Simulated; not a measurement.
Wanted: the native input for a run.

- Task: single point
- Functional: PBEsol
- Potentials or basis: built-in PAW earlier set
- Cutoff: 540 eV (not typed: the program's choice for these potentials)
- k mesh: 7 × 7 × 7
- Occupations: gaussian, width 0.02 eV
- Spin: no spin polarisation

Crystal: RaF2.

```xyz
3
Lattice="0.0000 3.1840 3.1840 3.1840 0.0000 3.1840 3.1840 3.1840 0.0000" Properties=species:S:1:pos:R:3 pbc="T T T"
Ra    0.0000    0.0000    0.0000
F     4.7760    4.7760    4.7760
F     1.5920    1.5920    1.5920
```

These files were run (other wordings do the same):

input.yaml

```yaml
crystal:
  lattice:
    - [0.0, 3.184, 3.184]
    - [3.184, 0.0, 3.184]
    - [3.184, 3.184, 0.0]
  atoms:
    - { symbol: Ra, position: [0.0, 0.0, 0.0] }
    - { symbol: F, position: [0.75, 0.75, 0.75] }
    - { symbol: F, position: [0.25, 0.25, 0.25] }
hamiltonian:
  xc: pbesol
  pseudopotentials: { kind: paw }
kpoints:
  mp_grid: { grid: [7, 7, 7] }
scf:
  occupations: { method: gaussian, width: 0.02 }
output:
  forces: true
  stress: true
  eigenvalues: true
```

Potentials or basis: built-in PAW earlier set.

Launch:

```sh
$ dft run input.yaml --threads 2 --pin off --max-ram 5632MiB --backend cpu --events-out ev --progress --plain --runs-dir out
```

It gave:

The pressure is -1.0 GPa and the band gap on the k mesh is 5.96 eV, indirect (least direct gap 6.11 eV).

Caveat: odd divisions of the mesh miss points on the zone boundary, where band edges often lie, so the gap on the mesh can be too wide; spin-orbit coupling is left out, which moves the levels of the heavy elements; the PAW data sets come from PBE, with cores solved anew for the run's functional, which leaves a small shift of forces and pressure.

Wall time 2.2 s on 2 threads of Arm Neoverse V1 (shared host), peak memory 0.43 GiB.
